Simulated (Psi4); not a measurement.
**TlI (thallium iodide) at DSD-PBEP86/def2-TZVPP (core potential, density fitting for correlation)**

Aim: the vertical singlet–triplet gap of TlI (thallium iodide) at DSD-PBEP86/def2-TZVPP (core potential, density fitting for correlation), from 2 runs. 

The results are computed with Psi4 1.11.

2 further runs of the same task are left out: 2 set aside as unsound or not needed.

### 1 Starting point

TlI: 2 atoms, total charge 0, spin state singlet. SMILES: `[I][Tl]`. The shape is that of a PBE0-D4/def2-TZVP optimisation.

Bond lengths: I1–Tl2 2.841 Å.

### 2 A single-point energy at DSD-PBEP86/def2-TZVPP (core potential, density fitting for correlation)

itl.xyz reads:

```xyz
2
ITl
I      0.000000     0.000000    -0.008400
Tl     0.000000     0.000000     2.832460
```

run_ase.py reads:

```python
import numpy as np
from ase.calculators.psi4 import Psi4
from ase.io import read

atoms = read('itl.xyz')
calc = Psi4(atoms=atoms, method='dsd-pbep86', basis='def2-TZVPP', memory='1600MB', num_threads=1, charge=0, multiplicity=1, label='psi4-calc', reference='rks')
calc.psi4.set_options({'puream': True, 'e_convergence': 1e-09, 'd_convergence': 1e-08, 'scf_type': 'pk', 'dft_radial_points': 99, 'dft_spherical_points': 590, 'num_frozen_docc': 8})
atoms.calc = calc

print(f'energy: {atoms.get_potential_energy():.6f} eV')
```

The run is started by

```
$ python run_ase.py
```

psi4-calc.dat, cut to the lines that bear on the results:

```text
[...]
    !!!  WARNING: ECP capability is in beta. Please check occupations closely.  !!!
[...]
  Running in c1 symmetry.
[...]
  Nuclear repulsion =   97.793638405887648
[...]
  Multiplicity = 1
[...]
  Nalpha       = 23
  Nbeta        = 23
[...]
    Number of basis functions: 100
[...]
   @RKS iter   1:  -468.96347468886546   -3.50424e+00   7.65168e-03 ADIIS/DIIS
[...]
   @RKS iter  12:  -469.21172651866033   -1.76215e-12   2.96224e-09 DIIS
[...]
    Orbital Energies [Eh]
    ---------------------
    Doubly Occupied:
       1A     -7.379850     2A     -5.455941     3A     -5.288700
       4A     -5.286220     5A     -5.286220     6A     -3.333715
       7A     -3.333715     8A     -3.328262     9A     -2.107671
      10A     -2.106454    11A     -2.106454    12A     -2.103916
      13A     -2.103915    14A     -0.818503    15A     -0.807871
      16A     -0.807870    17A     -0.802591    18A     -0.802591
      19A     -0.763120    20A     -0.473528    21A     -0.311863
      22A     -0.311863    23A     -0.301605
[...]
  @RKS Final Energy:  -469.21172651866033
   => Energetics <=
    Nuclear Repulsion Energy =             97.7936384058876484
    One-Electron Energy =               -1015.6118812235130235
    Two-Electron Energy =                 459.4061303817686621
    DFT Exchange-Correlation Energy =     -10.7996140828036591
    Empirical Dispersion Energy =           0.0000000000000000
    VV10 Nonlocal Energy =                  0.0000000000000000
    Total Energy =                       -469.2117265186603277
[...]
 Multipole Moments:
 ------------------------------------------------------------------------------------
     Multipole            Electronic (a.u.)      Nuclear  (a.u.)        Total (a.u.)
 ------------------------------------------------------------------------------------
 L = 1.  Multiply by 2.5417464519 to convert [e a0] to [Debye]
 Dipole X            :         -0.0000001            0.0000000           -0.0000001
 Dipole Y            :          0.0000000            0.0000000            0.0000000
 Dipole Z            :         41.6912254          -39.7825265            1.9086989
 Magnitude           :                                                    1.9086989
[...]
```

The script printed:

```text
energy: -12779.473653 eV
```

Wall time 5.4 s (1 thread of Intel Xeon 6975P-C (Granite Rapids), shared host); peak memory 0.66 GiB.

### 3 The triplet

calc.py reads:

```python
import psi4

psi4.set_memory(1600000000)
psi4.set_num_threads(1)
psi4.core.set_output_file('output.dat', False)

molecule = psi4.geometry("""
0 3
I      0.000000     0.000000    -0.008400
Tl     0.000000     0.000000     2.832460
symmetry c1
no_reorient
no_com
""")

options = {'basis': 'def2-TZVPP', 'reference': 'uks', 'puream': True, 'e_convergence': 1e-09, 'd_convergence': 1e-08, 'scf_type': 'pk', 'dft_radial_points': 99, 'dft_spherical_points': 590, 'num_frozen_docc': 8, 'maxiter': 100}
psi4.set_options(options)

e_tot, wfn = psi4.energy('dsd-pbep86', molecule=molecule, return_wfn=True)
print(f'dsd-pbep86 energy: {e_tot:.10f} Eh')
```

The run is started by

```
$ python calc.py
```

output.dat, cut to the lines that bear on the results:

```text
[...]
    !!!  WARNING: ECP capability is in beta. Please check occupations closely.  !!!
[...]
  Running in c1 symmetry.
[...]
  Nuclear repulsion =   97.793638405887648
[...]
  Multiplicity = 3
[...]
  Nalpha       = 24
  Nbeta        = 22
[...]
    Number of basis functions: 100
[...]
   @UKS iter   1:  -468.86723789681861   -3.43954e+00   7.25069e-03 DIIS/ADIIS
[...]
   @UKS iter  18:  -469.09529965951174   -1.05160e-11   7.87136e-09 DIIS
[...]
   @S^2 Observed:                2.026845771E+00
[...]
    Orbital Energies [Eh]
    ---------------------
    Alpha Occupied:
       1A     -7.453007     2A     -5.448336     3A     -5.371845
       4A     -5.354367     5A     -5.353825     6A     -3.326232
       7A     -3.325622     8A     -3.318645     9A     -2.188394
      10A     -2.183460    11A     -2.182896    12A     -2.168385
      13A     -2.168379    14A     -0.867258    15A     -0.802838
      16A     -0.798677    17A     -0.794924    18A     -0.793228
      19A     -0.789836    20A     -0.512166    21A     -0.375127
      22A     -0.371804    23A     -0.369414    24A     -0.180764
    Alpha Virtual:
      25A     -0.023561    26A      0.018162    27A      0.105100
[...]
  @UKS Final Energy:  -469.09529965951174
   => Energetics <=
    Nuclear Repulsion Energy =             97.7936384058876484
    One-Electron Energy =               -1014.0447908954088234
    Two-Electron Energy =                 457.9406295890141791
    DFT Exchange-Correlation Energy =     -10.7847767590047869
    Empirical Dispersion Energy =           0.0000000000000000
    VV10 Nonlocal Energy =                  0.0000000000000000
    Total Energy =                       -469.0952996595117384
[...]
 Multipole Moments:
 ------------------------------------------------------------------------------------
     Multipole            Electronic (a.u.)      Nuclear  (a.u.)        Total (a.u.)
 ------------------------------------------------------------------------------------
 L = 1.  Multiply by 2.5417464519 to convert [e a0] to [Debye]
 Dipole X            :          0.0000020            0.0000000            0.0000020
 Dipole Y            :          0.0000007            0.0000000            0.0000007
 Dipole Z            :       -111.7850667          112.0072044            0.2221377
 Magnitude           :                                                    0.2221377
[...]
```

On the terminal:

```text
dsd-pbep86 energy: -469.5056711928 Eh
```

Run time: 8.7 s. Hardware: 1 thread of Intel Xeon 6975P-C (Granite Rapids), shared host; peak memory 0.64 GiB.

### 4 What came out

At DSD-PBEP86/def2-TZVPP (core potential, density fitting for correlation), 8 core orbitals frozen:

```
                                                         quantity          value
                                            singlet: total energy  -469.63700 Eh
                       singlet: HOMO energy (SCF part's orbitals)       -8.21 eV
                       singlet: LUMO energy (SCF part's orbitals)       -0.60 eV
                     singlet: HOMO–LUMO gap (SCF part's orbitals)        7.60 eV
                                            triplet: total energy  -469.50567 Eh
triplet: HOMO energy (SCF part's orbitals) (highest over α and β)       -4.92 eV
 triplet: LUMO energy (SCF part's orbitals) (lowest over α and β)       -3.57 eV
                                                    triplet: ⟨S²⟩          2.027
                 vertical energy of the triplet above the singlet       3.574 eV
```

What this shows: At this shape the triplet lies 3.57 eV (82 kcal/mol) above the singlet.
